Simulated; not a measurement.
# KHf3O: from a guess to a relaxed structure, part 3 of 3

Where does this trial cell of KHf3O go when cell and atoms are let free?

DFT PBE, scalar-relativistic, plane waves, PAW. Earlier steps stand in the parts before.

### Step 4. Relaxation on the finer mesh

The end of the coarse run is made exact in the group found at a tolerance of 0.06 Å and reduced to its primitive cell.

Input file input.yaml:

```yaml
crystal:
  lattice:
    - [5.1334681861, 0.0, 0.0]
    - [0.0, 5.1334681861, 0.0]
    - [0.0, 0.0, 5.2676105939]
  atoms:
    - { symbol: K, position: [0.5, 0.5, 0.5] }
    - { symbol: Hf, position: [0.0, 0.5, 0.0] }
    - { symbol: Hf, position: [0.5, 0.0, 0.0] }
    - { symbol: Hf, position: [0.0, 0.0, 0.0] }
    - { symbol: O, position: [0.5, 0.5, 0.0] }
basis:
  ecutwfc: 420
kpoints:
  mp_grid: { grid: [8, 8, 8] }
hamiltonian:
  xc: pbe
scf:
  occupations: { method: gaussian, width: 0.1 }
output:
  forces: true
  stress: true
  eigenvalues: true
relax:
  adjacent_minimum: "off"
  f_tol: 0.01
  max_steps: 80
  cell: { stress_tol: 0.05 }
```

The run is started by

```console
$ dft run input.yaml --threads 1 --pin off --max-ram 2560MiB --backend cpu --events-out ev --progress --plain --runs-dir out
```

The log of the run:

```text
Warning: RAYON_NUM_THREADS=1 ignored (pool sized by the plan → 1); use --threads N
Engine: dft, aarch64-unknown-linux-gnu
Pseudopotentials: kind: paw
Pseudopotential: K, paw, valence charge 9, recommended cutoff 420 eV (normal), K.paw
Pseudopotential: Hf, paw, valence charge 26, recommended cutoff 420 eV (normal), Hf.paw
Pseudopotential: O, paw, valence charge 6, recommended cutoff 420 eV (normal), O.paw
Functional definition: PBE
  parameter kappa = 0.804
  parameter beta = 0.06672455060314922
  exchange = pbe_x(kappa = kappa, mu = beta*pi^2/3)
  correlation = pbe_c(beta = beta)
Crystal: 5 atoms, lattice volume = 138.815 Å³
Basis set: ecut = 420 eV, 2713 PW (Γ), exchange–correlation on 72×72×72 points (8 copies of the dense FFT grid, shifted against one another)
Bands: 56, of which v1, the nominal top of the filled ones, is band 47 counted from 1 (46 counted from 0)
Symmetry: 16 space group operations
Space group: P4/mmm (ITA 123), of the structure as read, at distance tolerance 5.2e-5 Å
k-points: 75 of 512
Non-local potential: K, projectors of the file, l = 0: 3, l = 1: 2, l = 2: 2
Non-local potential: Hf, projectors of the file, l = 0: 3, l = 1: 2, l = 2: 2, l = 3: 3
Non-local potential: O, projectors of the file, l = 0: 2, l = 1: 2, l = 2: 1
PAW form: soft (Blöchl's): semilocal exchange-correlation on the pseudo side does not see the compensation charge
PAW one-centre angular grid: K, 110 points (default); XC on 64 Gauss nodes
PAW one-centre angular grid: Hf, 590 points (default); XC on 64 Gauss nodes
PAW one-centre angular grid: O, 110 points (default); XC on 64 Gauss nodes
Initial density: superposition of atomic densities (neutral atoms: chi_scale 0, normalization atom), corrected by the library's trained network
Initial wavefunctions: pseudopotential atomic-orbital guess
Functional: x = pbe(κ = 0.804, μ = 0.2195149727645171), c = pbe(β = 0.06672455060314922)
SCF iter   1: F=—  HF=-49263.728669 eV  |F-HF|=—  |Δ(HF+E_count)|=         —  Δρ=6.05e-3  dr2=9.66e-2  ethr=1.77e-3  ⟨swp⟩=6.0  Hψ=13727  notcnv=0
preconditioner: auto → LDOS  [metal: Δε(μ)=0.009 eV  Ē_g=16.607 eV  σ=0.100 eV  W_gap=0.05  n_scr=32 (ndim 8)  ℏωp=29.4 eV  f_vac=0.168  D(μ)=4.40/eV (n_scr^D=28)  β→1.0]
SCF iter   2: F=—  HF=-49263.715840 eV  |F-HF|=—  |Δ(HF+E_count)|=   1.28e-2  Δρ=1.97e-3  dr2=7.43e-3  ethr=1.04e-4  ⟨swp⟩=2.0  Hψ=5977  notcnv=0  defer=102
SCF iter   3: F=—  HF=-49263.718875 eV  |F-HF|=—  |Δ(HF+E_count)|=   3.03e-3  Δρ=1.57e-3  dr2=4.87e-3  ethr=7.99e-6  ⟨swp⟩=2.0  Hψ=7527  notcnv=0  defer=102
SCF iter   4: F=—  HF=-49263.717063 eV  |F-HF|=—  |Δ(HF+E_count)|=   1.81e-3  Δρ=5.40e-4  dr2=4.90e-4  ethr=5.23e-6  ⟨swp⟩=2.0  Hψ=7421  notcnv=0  defer=102
SCF iter   5: F=—  HF=-49263.716647 eV  |F-HF|=—  |Δ(HF+E_count)|=   4.16e-4  Δρ=1.81e-4  dr2=4.77e-5  ethr=5.27e-7  ⟨swp⟩=2.1  Hψ=7429  notcnv=0  defer=102
SCF iter   6: F=—  HF=-49263.716445 eV  |F-HF|=—  |Δ(HF+E_count)|=   2.02e-4  Δρ=5.73e-5  dr2=4.98e-6  ethr=5.13e-8  ⟨swp⟩=2.0  Hψ=7408  notcnv=0  defer=103
SCF iter   7: F=—  HF=-49263.716446 eV  |F-HF|=—  |Δ(HF+E_count)|=   1.05e-6  Δρ=1.59e-5  dr2=4.07e-7  ethr=5.36e-9  ⟨swp⟩=2.0  Hψ=6521  notcnv=0  defer=103
SCF iter   8: F=—  HF=-49263.716446 eV  |F-HF|=—  |Δ(HF+E_count)|=   9.44e-8  Δρ=7.32e-6  dr2=9.51e-8  ethr=1.08e-10  ⟨swp⟩=10.3  Hψ=20966  notcnv=0
SCF iter   9: F=-49263.716446 eV  HF=-49263.716446 eV  |F-HF|=3.05e-9  |Δ(HF+E_count)|=   2.91e-8  Δρ=2.29e-6  dr2=1.06e-8  ethr=1.02e-10  ⟨swp⟩=5.0  Hψ=16380  notcnv=0
SCF 1 converged in 9 iterations: F = -49263.716446 eV  dr2 = 1.06e-8
relax step   1: F+E_penalty+E_count = -49263.71644597 eV  Δ(F+E_penalty+E_count) = +0.000e0 eV  max|allowed force component| = 4.228e-29 eV/Å  Δτ_max = 0.0000 Å  P = +0.157 GPa  Ω = 138.815 Å³  (9 SCF iters, dr2 threshold 1.00e-7 eV, accepted)
Crystal: 5 atoms, lattice volume = 140.135 Å³
Basis set: ecut = 420 eV, 2769 PW (Γ), exchange–correlation on 72×72×72 points (8 copies of the dense FFT grid, shifted against one another)
Initial density: handed on by an earlier stage of this run
Initial wavefunctions: those handed on with the density
iter 1 solved again at ethr=1.10e-6 eV; its pass at ethr=3.10e-3 eV (dr2=1.03e-3 eV) is discarded
SCF iter   1: F=—  HF=-49263.718936 eV  |F-HF|=—  |Δ(HF+E_count)|=         —  Δρ=6.40e-4  dr2=7.87e-4  ethr=1.10e-6  ⟨swp⟩=3.0  Hψ=20292  notcnv=0
preconditioner: auto → LDOS  [metal: Δε(μ)=0.006 eV  Ē_g=16.652 eV  σ=0.100 eV  W_gap=0.03  n_scr=32 (ndim 8)  ℏωp=29.3 eV  f_vac=0.161  D(μ)=4.35/eV (n_scr^D=28)  β→1.0]
SCF iter   2: F=—  HF=-49263.718961 eV  |F-HF|=—  |Δ(HF+E_count)|=   2.55e-5  Δρ=2.56e-4  dr2=8.27e-5  ethr=8.46e-7  ⟨swp⟩=2.0  Hψ=6091  notcnv=0
SCF iter   3: F=—  HF=-49263.718755 eV  |F-HF|=—  |Δ(HF+E_count)|=   2.07e-4  Δρ=1.67e-4  dr2=3.12e-5  ethr=8.90e-8  ⟨swp⟩=2.0  Hψ=6990  notcnv=0
SCF iter   4: F=—  HF=-49263.718751 eV  |F-HF|=—  |Δ(HF+E_count)|=   3.69e-6  Δρ=2.95e-5  dr2=1.39e-6  ethr=3.35e-8  ⟨swp⟩=2.0  Hψ=6704  notcnv=0
SCF iter   5: F=-49263.718750 eV  HF=-49263.718750 eV  |F-HF|=4.11e-7  |Δ(HF+E_count)|=   5.40e-7  Δρ=1.44e-5  dr2=2.74e-7  ethr=5.38e-10  ⟨swp⟩=6.5  Hψ=19344  notcnv=0
SCF 2 converged in 5 iterations: F = -49263.718750 eV  dr2 = 2.74e-7
relax step   2: F+E_penalty+E_count = -49263.71874991 eV  Δ(F+E_penalty+E_count) = -2.304e-3 eV  max|allowed force component| = 1.057e-29 eV/Å  Δτ_max = 0.0000 Å  P = -0.006 GPa  Ω = 140.135 Å³  energy of the carried Pulay correction = -9.150e-4 eV  (5 SCF iters, dr2 threshold 5.00e-7 eV, accepted)
Crystal: 5 atoms, lattice volume = 141.500 Å³
Basis set: ecut = 420 eV, 2787 PW (Γ), exchange–correlation on 72×72×72 points (8 copies of the dense FFT grid, shifted against one another)
iter 1 solved again at ethr=1.15e-6 eV; its pass at ethr=3.10e-3 eV (dr2=1.07e-3 eV) is discarded
SCF iter   1: F=—  HF=-49263.720043 eV  |F-HF|=—  |Δ(HF+E_count)|=         —  Δρ=8.89e-4  dr2=1.08e-3  ethr=1.15e-6  ⟨swp⟩=2.0  Hψ=21659  notcnv=0
preconditioner: auto → LDOS  [metal: Δε(μ)=0.007 eV  Ē_g=16.663 eV  σ=0.100 eV  W_gap=0.04  n_scr=32 (ndim 8)  ℏωp=29.1 eV  f_vac=0.171  D(μ)=4.21/eV (n_scr^D=26)  β→1.0]
SCF iter   2: F=—  HF=-49263.720353 eV  |F-HF|=—  |Δ(HF+E_count)|=   3.10e-4  Δρ=2.82e-4  dr2=1.19e-4  ethr=1.15e-6  ⟨swp⟩=2.0  Hψ=6923  notcnv=0
SCF iter   3: F=—  HF=-49263.720127 eV  |F-HF|=—  |Δ(HF+E_count)|=   2.26e-4  Δρ=1.25e-4  dr2=3.35e-5  ethr=1.28e-7  ⟨swp⟩=2.0  Hψ=7687  notcnv=0
SCF iter   4: F=—  HF=-49263.720132 eV  |F-HF|=—  |Δ(HF+E_count)|=   5.04e-6  Δρ=5.85e-5  dr2=5.25e-6  ethr=3.60e-8  ⟨swp⟩=2.0  Hψ=7282  notcnv=0
SCF iter   5: F=—  HF=-49263.720130 eV  |F-HF|=—  |Δ(HF+E_count)|=   2.08e-6  Δρ=1.32e-5  dr2=4.59e-7  ethr=5.65e-9  ⟨swp⟩=2.0  Hψ=7696  notcnv=0
SCF iter   6: F=-49263.720130 eV  HF=-49263.720130 eV  |F-HF|=2.55e-8  |Δ(HF+E_count)|=   1.14e-7  Δρ=7.03e-6  dr2=8.80e-8  ethr=2.02e-10  ⟨swp⟩=5.9  Hψ=17778  notcnv=0
SCF 3 converged in 6 iterations: F = -49263.720130 eV  dr2 = 8.80e-8
relax step   3: F+E_penalty+E_count = -49263.72012970 eV  Δ(F+E_penalty+E_count) = -1.380e-3 eV  max|allowed force component| = 2.493e-29 eV/Å  Δτ_max = 0.0000 Å  P = +0.077 GPa  Ω = 141.500 Å³  energy of the carried Pulay correction = -1.831e-3 eV  (6 SCF iters, dr2 threshold 1.88e-7 eV, accepted)
Crystal: 5 atoms, lattice volume = 141.947 Å³
Basis set: ecut = 420 eV, 2803 PW (Γ), exchange–correlation on 72×72×72 points (8 copies of the dense FFT grid, shifted against one another)
iter 1 solved again at ethr=3.89e-7 eV; its pass at ethr=3.10e-3 eV (dr2=3.62e-4 eV) is discarded
SCF iter   1: F=—  HF=-49263.720198 eV  |F-HF|=—  |Δ(HF+E_count)|=         —  Δρ=3.07e-4  dr2=3.27e-4  ethr=3.89e-7  ⟨swp⟩=2.0  Hψ=18005  notcnv=0
preconditioner: auto → LDOS  [metal: Δε(μ)=0.005 eV  Ē_g=16.658 eV  σ=0.100 eV  W_gap=0.03  n_scr=32 (ndim 8)  ℏωp=29.1 eV  f_vac=0.173  D(μ)=4.20/eV (n_scr^D=26)  β→1.0]
SCF iter   2: F=—  HF=-49263.720143 eV  |F-HF|=—  |Δ(HF+E_count)|=   5.48e-5  Δρ=1.63e-4  dr2=3.05e-5  ethr=3.52e-7  ⟨swp⟩=2.0  Hψ=4971  notcnv=0
SCF iter   3: F=—  HF=-49263.719893 eV  |F-HF|=—  |Δ(HF+E_count)|=   2.50e-4  Δρ=8.11e-5  dr2=8.30e-6  ethr=3.28e-8  ⟨swp⟩=2.0  Hψ=7225  notcnv=0
SCF iter   4: F=—  HF=-49263.719889 eV  |F-HF|=—  |Δ(HF+E_count)|=   3.83e-6  Δρ=3.30e-5  dr2=2.57e-6  ethr=8.93e-9  ⟨swp⟩=2.0  Hψ=6909  notcnv=0
SCF iter   5: F=—  HF=-49263.719889 eV  |F-HF|=—  |Δ(HF+E_count)|=   5.73e-7  Δρ=6.22e-6  dr2=1.07e-7  ethr=2.77e-9  ⟨swp⟩=2.9  Hψ=7503  notcnv=0
SCF iter   6: F=-49263.719889 eV  HF=-49263.719889 eV  |F-HF|=2.47e-10  |Δ(HF+E_count)|=   1.85e-9  Δρ=1.91e-6  dr2=6.14e-9  ethr=2.22e-11  ⟨swp⟩=5.0  Hψ=16231  notcnv=0
SCF 4 converged in 6 iterations: F = -49263.719889 eV  dr2 = 6.14e-9
relax step   4: F+E_penalty+E_count = -49263.71988861 eV  Δ(F+E_penalty+E_count) = +2.411e-4 eV  max|allowed force component| = 2.935e-29 eV/Å  Δτ_max = 0.0000 Å  P = -0.022 GPa  Ω = 141.947 Å³  energy of the carried Pulay correction = -2.139e-3 eV  (6 SCF iters, dr2 threshold 2.06e-8 eV, accepted)
Basis set: ecut = 420 eV, 2803 PW (Γ), exchange–correlation on 72×72×80 points (8 copies of the dense FFT grid, shifted against one another)
Initial wavefunctions: pseudopotential atomic-orbital guess (no wavefunctions were taken with the density)
iter 1 solved again at ethr=6.61e-8 eV; its pass at ethr=3.10e-3 eV (dr2=6.15e-5 eV) is discarded
SCF iter   1: F=—  HF=-49263.722728 eV  |F-HF|=—  |Δ(HF+E_count)|=         —  Δρ=1.27e-4  dr2=3.53e-6  ethr=6.61e-8  ⟨swp⟩=3.8  Hψ=26445  notcnv=0
SCF iter   2: F=—  HF=-49263.722662 eV  |F-HF|=—  |Δ(HF+E_count)|=   6.56e-5  Δρ=7.04e-5  dr2=5.74e-6  ethr=3.80e-9  ⟨swp⟩=2.7  Hψ=7770  notcnv=0
SCF iter   3: F=—  HF=-49263.722661 eV  |F-HF|=—  |Δ(HF+E_count)|=   1.64e-6  Δρ=1.11e-5  dr2=1.68e-7  ethr=3.80e-9  ⟨swp⟩=2.0  Hψ=7691  notcnv=0
SCF iter   4: F=—  HF=-49263.722660 eV  |F-HF|=—  |Δ(HF+E_count)|=   1.10e-7  Δρ=6.14e-6  dr2=3.60e-8  ethr=1.80e-10  ⟨swp⟩=2.0  Hψ=7708  notcnv=0
SCF iter   5: F=—  HF=-49263.722660 eV  |F-HF|=—  |Δ(HF+E_count)|=   3.62e-8  Δρ=1.52e-6  dr2=2.39e-9  ethr=3.87e-11  ⟨swp⟩=2.0  Hψ=7691  notcnv=0
SCF iter   6: F=—  HF=-49263.722660 eV  |F-HF|=—  |Δ(HF+E_count)|=   1.76e-9  Δρ=3.51e-7  dr2=2.03e-10  ethr=2.57e-12  ⟨swp⟩=2.0  Hψ=7722  notcnv=0
SCF iter   7: F=-49263.722660 eV  HF=-49263.722660 eV  |F-HF|=2.91e-11  |Δ(HF+E_count)|=  1.09e-10  Δρ=8.17e-8  dr2=1.61e-11  ethr=1.00e-12  ⟨swp⟩=5.7  Hψ=17474  notcnv=0
SCF 5 converged in 7 iterations: F = -49263.722660 eV  dr2 = 1.61e-11
relax step   5: F+E_penalty+E_count = -49263.72266038 eV  Δ(F+E_penalty+E_count) = -2.772e-3 eV  max|allowed force component| = 2.114e-29 eV/Å  Δτ_max = 0.0000 Å  P = +0.005 GPa  Ω = 141.947 Å³  stress off target by 4.99e-2 GPa  SCF on the basis re-selected at this cell (its energy is not comparable with the rows above)  (7 SCF iters)
basis re-selected at this cell: Δ(F+E_penalty+E_count) = -2.772e-3 eV, ΔP = +0.027 GPa vs the last step (what re-selecting the basis moved, of the pressure what is left beyond the Pulay correction that the steps carried, after the strain that the cell walked since its last selection, with what the two solves' SCF thresholds leave and, on support functions, any second-order correction that the steps lacked; it is no measure of the basis error at this ecutwfc). The dense FFT grid was sized anew with the basis: this SCF ran on 36×36×40 points, the steps before it on 36×36×36, so part of this shift can come from that change (see relax.cell in the input reference). This SCF's stress stands 4.99e-2 GPa from its target on what of the cell is left free (relax.cell.stress_tol is 5.00e-2 GPa) and its largest allowed force component is 2.11e-29 eV/Å (relax.f_tol is 1.00e-2 eV/Å): within both
SCF converged after 7 iterations
Free energy (F): -49263.722660 eV
Harris-Foulkes:  -49263.722660 eV  (|F-HF|=2.91e-11)
Internal energy: -49263.701637 eV  (E = F + TS)
E sigma→0 (E₀):  -49263.712149 eV
Entropy (-TS):   -0.021024 eV (-4.205 meV/atom)
Fermi energy:    10.091914 eV
--- Per-component energies (eV) ---
  E_band       = -711.246227
  E_kinetic    = 1709.166623
  E_local      = -24824.550899  (includes V_loc(G=0)·N_el)
  E_nonlocal   = -3671.966289
  E_hartree    = 11466.458197
  E_xc         = -1108.379641
  E_vxc        = -1056.497469  (∫ρ·V_xc dr)
  E_paw        = -21723.510989  (= ΣΔE_a)
  E_vpaw       = 4199.682791  (= ΣTr[D̂ρ^β])
  E_aug_tail   = 0.002346  (compensation charges beyond the density's cutoff)
  E_ewald      = -11110.920985
  E_smearing   = -0.021024  (= −TS)
  E_closure    = 0.000000  (closes the sum)
  Σ components = -49263.722660   (vs F -49263.722660, Δ=0.00e0)
--- Forces (eV/Å), atoms counted from 1 ---
  atom   1  K      0.00000000     0.00000000     0.00000000
  atom   2  Hf     0.00000000     0.00000000     0.00000000
  atom   3  Hf     0.00000000     0.00000000     0.00000000
  atom   4  Hf    -0.00000000    -0.00000000     0.00000000
  atom   5  O      0.00000000     0.00000000     0.00000000
  max |Σ_I F_I| component: 6.39e-29 eV/Å
--- Stress (GPa, compression-positive) ---
       -0.017332       0.000000       0.000000
        0.000000      -0.017332       0.000000
        0.000000       0.000000       0.049918
  P = ⅓ Tr σ = 0.0051 GPa (0.051 kbar)
--- Band table (eV; the first three rows and the last of 75) ---
  k-point 0: bands = ["-52.4282", "-52.4006", "-51.0068", "-21.7850", "-21.7850", "-21.1867", "-21.1307", "-21.1147", "-21.1147", "-20.1247", "-19.7855", "-19.0282", "-19.0282", "-7.9170", "-3.6899", "-3.6771", "-3.6771", "-2.4613", "-2.4613", "-2.4590", "-2.4534", "-2.3798", "-2.3673", "-2.3659", "-2.3659", "-2.3580", "-2.3580", "-2.3509", "-2.3504", "-2.3407", "-2.3407", "-1.0440", "-1.0305", "-1.0305", "-1.0210", "-1.0157", "-1.0157", "-1.0063", "5.5876", "6.3357", "6.3357", "7.0441", "7.2968", "8.0599", "8.7376", "8.7408", "8.7408", "10.4615", "11.7467", "11.7467", "12.0242", "12.5318", "13.1231", "13.6387", "13.6387", "13.8360"]
  k-point 1: bands = ["-52.4282", "-52.4006", "-51.0068", "-21.7850", "-21.7850", "-21.1870", "-21.1308", "-21.1147", "-21.1147", "-20.1242", "-19.7855", "-19.0282", "-19.0282", "-7.9296", "-3.6772", "-3.6772", "-3.6593", "-2.4614", "-2.4614", "-2.4592", "-2.4534", "-2.3798", "-2.3673", "-2.3659", "-2.3659", "-2.3580", "-2.3580", "-2.3509", "-2.3505", "-2.3407", "-2.3407", "-1.0440", "-1.0305", "-1.0305", "-1.0210", "-1.0157", "-1.0157", "-1.0063", "5.6280", "6.3289", "6.3289", "6.9589", "7.2999", "8.0645", "8.7251", "8.7251", "8.7971", "10.5619", "11.7685", "11.7685", "11.9867", "12.1938", "13.1880", "13.7097", "13.7097", "13.8350"]
  k-point 2: bands = ["-52.4282", "-52.4006", "-51.0068", "-21.7850", "-21.7850", "-21.1878", "-21.1309", "-21.1147", "-21.1147", "-20.1230", "-19.7857", "-19.0282", "-19.0282", "-7.9594", "-3.6772", "-3.6772", "-3.5854", "-2.4616", "-2.4616", "-2.4599", "-2.4534", "-2.3798", "-2.3673", "-2.3659", "-2.3659", "-2.3580", "-2.3580", "-2.3509", "-2.3507", "-2.3408", "-2.3408", "-1.0441", "-1.0305", "-1.0305", "-1.0211", "-1.0157", "-1.0157", "-1.0063", "5.7333", "6.3121", "6.3121", "6.7577", "7.3072", "8.0752", "8.6880", "8.6880", "8.9727", "10.8553", "11.2959", "11.8238", "11.8238", "12.1392", "13.3710", "13.8225", "13.8802", "13.8802"]
  k-point 74: bands = ["-52.4044", "-52.4044", "-51.0326", "-21.2139", "-21.1420", "-21.1420", "-21.0698", "-21.0554", "-20.9793", "-20.1225", "-19.9512", "-19.9512", "-19.8300", "-7.7922", "-3.6911", "-3.6911", "-3.4780", "-2.4565", "-2.4565", "-2.4559", "-2.4533", "-2.3738", "-2.3738", "-2.3726", "-2.3682", "-2.3592", "-2.3581", "-2.3510", "-2.3510", "-2.3497", "-2.3360", "-1.0610", "-1.0610", "-1.0543", "-1.0366", "-1.0332", "-1.0332", "-1.0084", "4.9512", "4.9512", "6.1655", "9.2146", "9.7114", "9.9004", "9.9004", "10.3459", "10.3459", "10.6169", "11.4030", "11.4624", "11.4624", "12.1510", "12.5013", "12.7263", "12.7271", "13.3533"]
--- Relaxed structure (4 steps of the walk, 4 accepted, 1 SCFs on fresh bases) ---
  F+E_penalty+E_count = -49263.72266038 eV   max|allowed force component| = 2.114e-29 eV/Å   (the final SCF, on the basis selected at the relaxed cell)
  cell:  # Å, volume = 141.9467 Å³
    - [5.120529311469449, -7.458753554410227e-35, 0.0]
    - [-7.458753554410227e-35, 5.120529311469449, 0.0]
    - [0.0, 0.0, 5.413719312971511]
  atoms:
    - { symbol: K, position: [0.5, 0.5, 0.49999999999999994] }
    - { symbol: Hf, position: [2.860040017687248e-36, 0.5, 0.0] }
    - { symbol: Hf, position: [0.5, 1.9830221419673063e-37, 0.0] }
    - { symbol: Hf, position: [-5.19799106497202e-37, 5.862051597501485e-38, 0.0] }
    - { symbol: O, position: [0.5, 0.5, 0.0] }
```

Run time: 2.8 min. Hardware: 1 thread of Arm Neoverse V2, shared host; peak memory 0.68 GiB.

Step by step:

```csv
step,energy from step 1 (eV/cell),largest force component (eV/Å),pressure (GPa),volume (Å³)
1,0.0000,0.0000,0.16,138.81
2,-0.0023,0.0000,-0.01,140.13
3,-0.0037,0.0000,0.08,141.50
4,-0.0034,0.0000,-0.02,141.95
5,-0.0062,0.0000,0.01,141.95
```

Step 1 is the start. Step 5 repeats the geometry before it on a plane-wave basis chosen anew for that cell, so its energy need not be comparable with the rows above.

|  | before | after | change |
| --- | --- | --- | --- |
| a (Å) | 5.133 | 5.121 | -0.3 % |
| b (Å) | 5.133 | 5.121 | -0.3 % |
| c (Å) | 5.268 | 5.414 | +2.8 % |
| volume (Å³/atom) | 27.76 | 28.39 | +2.3 % |
| shortest distance (Å) | 2.567 | 2.560 | -0.3 % |
| space group (0.01 Å) | P4/mmm | P4/mmm | same |

The run keeps the 16 symmetry operations of the start, so it could not have lowered the symmetry.

### Step 5. What came out

This closing draws on all 3 parts. Changes of volume or cell count from the first structure of part 1.

| quantity | value |
| --- | --- |
| symmetry at the end (tolerance 0.05 Å) | space group P4/mmm (No. 123) |
| conventional cell | a = 5.121 Å, b = 5.121 Å, c = 5.414 Å, α = 90.00°, β = 90.00°, γ = 90.00° |
| volume | 28.39 Å³/atom |
| energy over the elements (uncorrected; H, N, O, F and Cl as molecules) | +0.62 eV/atom |
| gap on the mesh | none (metal) |

The space group P4/mmm (No. 123) is kept, and the volume per atom grows by 40.8 % from the first guess. The formation energy is positive, so the separate elements lie lower. No finished test with a distortion of lower symmetry is shown, so the end may be a saddle point. Spin-orbit coupling is left out for Hf. Spin polarisation is off in the runs that give these values; a magnetic solution could lie lower.
